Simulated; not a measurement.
# C2H9GeNS: geometry optimisation from a Python script

What geometry does C2H9GeNS take? A script is to give a geometry optimisation; the system is C2H9GeNS.

Program: an electronic-structure code through its Python package. Level of theory: B3LYP/def2-SVP. These are calculated values, not measurements.

## 1. The structure

Bond lengths: C1–N2 1.466 Å, N2–C3 1.466 Å, N2–Ge4 1.880 Å, Ge4–S5 2.224 Å, C1–H6 1.113 Å, C1–H7 1.111 Å, C1–H8 1.111 Å, C3–H9 1.111 Å, C3–H10 1.111 Å, C3–H11 1.112 Å, Ge4–H12 1.550 Å, Ge4–H13 1.550 Å, S5–H14 1.407 Å. Angles (14 of 22 angles, heavy atoms first): C1–N2–C3 110.4°, C1–N2–Ge4 109.1°, C3–N2–Ge4 109.3°, N2–Ge4–S5 111.0°, N2–C1–H6 111.5°, N2–C1–H7 109.9°, N2–C1–H8 110.0°, N2–C3–H9 109.9°, N2–C3–H10 110.0°, N2–C3–H11 111.5°, N2–Ge4–H12 109.5°, N2–Ge4–H13 109.1°, S5–Ge4–H12 109.3°, S5–Ge4–H13 109.1°.

The script holds or builds the structure itself.

## 2. The code

Input file opt_c2h9gens.py:

```python
import itertools

import dft as az
from ase import Atoms
from ase.data import atomic_numbers, covalent_radii
import numpy as np
import pandas as pd

atoms = Atoms(["C", "N", "C", "Ge", "S", "H", "H", "H", "H", "H", "H", "H", "H", "H"], positions=[
    [-1.3582, 0.755, -0.4769],
    [-0.5581, 0.1716, 0.6048],
    [-0.5388, -1.2905, 0.4936],
    [1.2004, 0.8253, 0.4912],
    [2.121, 0.2955, -1.4623],
    [-0.9544, 0.4799, -1.4765],
    [-1.3716, 1.8619, -0.3831],
    [-2.4099, 0.4035, -0.4036],
    [-1.5673, -1.693, 0.615],
    [0.0846, -1.7248, 1.3043],
    [-0.1376, -1.6197, -0.4902],
    [2.051, 0.2226, 1.6383],
    [1.1797, 2.368, 0.6396],
    [2.2592, -1.0554, -1.0941],
])
geometry = az.Crystal.molecule_from_ase(atoms)

setup = geometry.calculation()
setup = setup.basis(gaussian="def2-SVP")
setup = setup.functional("b3lyp")
symbols = [site.symbol for site in geometry.cartesian_sites]
start = np.array([site.position_ang for site in geometry.cartesian_sites], dtype=float)
def progress(event):
    if event["event"] == "relax_step":
        row = event["data"]
        print(f"step {row['step']:3d}  E = {row['lagrangian_ev']:.6f} eV  largest force component {row['allowed_force_max_ev_ang']:.4f} eV/A")


r = setup.relax(force_tolerance=0.005, max_steps=100).session().plan().execute(on_event=progress).report
end = np.array(r["positions_ang"])

for key in ("converged", "free_energy_ev", "reference_energy_ev", "n_frozen", "n_occupied", "n_virtual"):
    print(f"{key:22s} {r[key]}")

radius = [covalent_radii[atomic_numbers[s]] for s in symbols]
span = lambda where, i, j: np.linalg.norm(where[i] - where[j])
bonded = [(i, j) for i, j in itertools.combinations(range(len(symbols)), 2) if min(span(start, i, j), span(end, i, j)) < 1.2 * (radius[i] + radius[j])]
print("pair        before    after (A)")
for i, j in bonded:
    print(f"{symbols[i]}{i}-{symbols[j]}{j}".ljust(10), f"{span(start, i, j):8.4f} {span(end, i, j):8.4f}")

charges = r["charge_distribution"]
table = pd.DataFrame({"atom": symbols, "mulliken": charges["mulliken_charges_e"], "lowdin": charges["lowdin_charges_e"]})
print(table.round(3).to_string())
print("dipole (e A):", np.round(charges["dipole_moment_e_ang"], 4) + 0.0)
with open("c2h9gens_opt.xyz", "w") as handle:
    handle.write(f"{len(symbols)}\nrelaxed C2H9GeNS\n")
    handle.writelines(f"{s:2s} {x:11.6f} {y:11.6f} {z:11.6f}\n" for s, (x, y, z) in zip(symbols, end))
```

## 3. The input behind the calls

The package turns the script's settings into the engine's input:

```yaml
crystal:
  periodic: [false, false, false]
  atoms:
    - { symbol: C, position_ang: [-1.3582, 0.755, -0.4769] }
    - { symbol: "N", position_ang: [-0.5581, 0.1716, 0.6048] }
    - { symbol: C, position_ang: [-0.5388, -1.2905, 0.4936] }
    - { symbol: Ge, position_ang: [1.2004, 0.8253, 0.4912] }
    - { symbol: S, position_ang: [2.121, 0.2955, -1.4623] }
    - { symbol: H, position_ang: [-0.9544, 0.4799, -1.4765] }
    - { symbol: H, position_ang: [-1.3716, 1.8619, -0.3831] }
    - { symbol: H, position_ang: [-2.4099, 0.4035, -0.4036] }
    - { symbol: H, position_ang: [-1.5673, -1.693, 0.615] }
    - { symbol: H, position_ang: [0.0846, -1.7248, 1.3043] }
    - { symbol: H, position_ang: [-0.1376, -1.6197, -0.4902] }
    - { symbol: H, position_ang: [2.051, 0.2226, 1.6383] }
    - { symbol: H, position_ang: [1.1797, 2.368, 0.6396] }
    - { symbol: H, position_ang: [2.2592, -1.0554, -1.0941] }
basis:
  gaussian:
    orbitals: def2-SVP
hamiltonian:
  xc: b3lyp
relax:
  f_tol: 0.005
  max_steps: 100
```

## 4. Launch

Started as:

```
> python opt_c2h9gens.py
```

Standard output:

```text
step   1  E = -71053.356987 eV  largest force component 1.2130 eV/A
step   2  E = -71053.507062 eV  largest force component 0.4684 eV/A
step   3  E = -71053.548898 eV  largest force component 0.4183 eV/A
step   4  E = -71053.567640 eV  largest force component 0.2102 eV/A
step   5  E = -71053.571478 eV  largest force component 0.2159 eV/A
step   6  E = -71053.576847 eV  largest force component 0.1913 eV/A
step   7  E = -71053.581195 eV  largest force component 0.0699 eV/A
step   8  E = -71053.581932 eV  largest force component 0.0270 eV/A
step   9  E = -71053.582070 eV  largest force component 0.0208 eV/A
step  10  E = -71053.582119 eV  largest force component 0.0113 eV/A
step  11  E = -71053.582137 eV  largest force component 0.0046 eV/A
converged              True
free_energy_ev         -71053.5824062734
reference_energy_ev    -71053.5824062734
n_frozen               0
n_occupied             [38, 38]
n_virtual              [99, 99]
pair        before    after (A)
C0-N1        1.4665   1.4511
C0-H5        1.1126   1.1108
C0-H6        1.1109   1.1016
C0-H7        1.1113   1.1063
N1-C2        1.4664   1.4503
N1-Ge3       1.8795   1.8423
C2-H8        1.1111   1.1065
C2-H9        1.1111   1.1019
C2-H10       1.1123   1.1118
Ge3-S4       2.2236   2.2721
Ge3-H11      1.5500   1.5405
Ge3-H12      1.5500   1.5380
S4-H13       1.4070   1.3535
   atom  mulliken  lowdin
0     C     0.141   0.081
1     N    -0.491  -0.034
2     C     0.137   0.079
3    Ge     0.482  -0.029
4     S    -0.238   0.122
5     H     0.005  -0.020
6     H     0.018  -0.004
7     H     0.008  -0.016
8     H     0.009  -0.016
9     H     0.016  -0.006
10    H    -0.000  -0.022
11    H    -0.080  -0.057
12    H    -0.068  -0.053
13    H     0.061  -0.027
dipole (e A): [-0.2223 -0.2101  0.1489]
```

Run time: 3.5 min. Hardware: 1 thread of Arm Neoverse N1, shared host; peak memory 0.5 GiB.

It wrote c2h9gens_opt.xyz:

```xyz
14
relaxed C2H9GeNS
C    -1.399674    0.732460   -0.519246
N    -0.440941    0.097033    0.365543
C    -0.640537   -1.331737    0.514848
Ge    1.262480    0.789406    0.479967
S     2.558195    0.550059   -1.371054
H    -1.350352    0.359863   -1.564565
H    -1.242438    1.822468   -0.546383
H    -2.430109    0.557238   -0.156656
H    -1.653916   -1.539794    0.907311
H     0.080070   -1.754177    1.233441
H    -0.540034   -1.896101   -0.437804
H     1.935651    0.082800    1.671897
H     1.132698    2.313849    0.637055
H     2.728908   -0.783465   -1.214252
```

## 5. The run's own record

From the engine's report, whether the script printed it or not:

```csv
item,value
SCF cycles in all,99
orbitals,137
total energy (eV),-71053.58241
```

## 6. How the relaxation went

Step by step:

| step | E - E(step 1) (eV) | largest force component (eV/Å) |
| --- | --- | --- |
| 1 | 0.0000 | 1.2130 |
| 2 | -0.1501 | 0.4684 |
| 3 | -0.1919 | 0.4183 |
| 4 | -0.2107 | 0.2102 |
| 5 | -0.2145 | 0.2159 |
| 6 | -0.2199 | 0.1913 |
| 7 | -0.2242 | 0.0699 |
| 8 | -0.2249 | 0.0270 |
| 9 | -0.2251 | 0.0208 |
| 10 | -0.2251 | 0.0113 |
| 11 | -0.2251 | 0.0046 |

Step 1 is the start.

Before: Bond lengths: C1–N2 1.466 Å, N2–C3 1.466 Å, N2–Ge4 1.880 Å, Ge4–S5 2.224 Å, C1–H6 1.113 Å, C1–H7 1.111 Å, C1–H8 1.111 Å, C3–H9 1.111 Å, C3–H10 1.111 Å, C3–H11 1.112 Å, Ge4–H12 1.550 Å, Ge4–H13 1.550 Å, S5–H14 1.407 Å. Angles (14 of 22 angles, heavy atoms first): C1–N2–C3 110.4°, C1–N2–Ge4 109.1°, C3–N2–Ge4 109.3°, N2–Ge4–S5 111.0°, N2–C1–H6 111.5°, N2–C1–H7 109.9°, N2–C1–H8 110.0°, N2–C3–H9 109.9°, N2–C3–H10 110.0°, N2–C3–H11 111.5°, N2–Ge4–H12 109.5°, N2–Ge4–H13 109.1°, S5–Ge4–H12 109.3°, S5–Ge4–H13 109.1°.

After: Bond lengths: C1–N2 1.451 Å, N2–C3 1.450 Å, N2–Ge4 1.842 Å, Ge4–S5 2.272 Å, C1–H6 1.111 Å, C1–H7 1.102 Å, C1–H8 1.106 Å, C3–H9 1.106 Å, C3–H10 1.102 Å, C3–H11 1.112 Å, Ge4–H12 1.541 Å, Ge4–H13 1.538 Å, S5–H14 1.354 Å. Angles (14 of 22 angles, heavy atoms first): C1–N2–C3 113.8°, C1–N2–Ge4 119.0°, C3–N2–Ge4 119.4°, N2–Ge4–S5 115.9°, N2–C1–H6 113.4°, N2–C1–H7 110.7°, N2–C1–H8 110.3°, N2–C3–H9 110.4°, N2–C3–H10 110.8°, N2–C3–H11 113.5°, N2–Ge4–H12 106.2°, N2–Ge4–H13 107.5°, S5–Ge4–H12 109.4°, S5–Ge4–H13 103.6°.

## 7. Results

```
                    quantity           value
                total energy  -71053.5824 eV
               dipole moment          1.63 D
     moves of the relaxation              10
               energy gained        0.225 eV
last largest force component     0.0046 eV/Å
```

**Reading.** The relaxation took 10 moves; the largest shift is 0.556 Å, of atom 14 (H). Caveats:
- The end point is the stationary point reached from this start; no frequency run checks that it is a minimum, and the basis set is modest.
- The Löwdin charges here are taken after orthogonalising the functions within each atom; they differ from plain Löwdin charges, and their signs can be unphysical.
- b3lyp holds the VWN-RPA fit, as in Gaussian; the form of ORCA and Turbomole is b3lyp5.
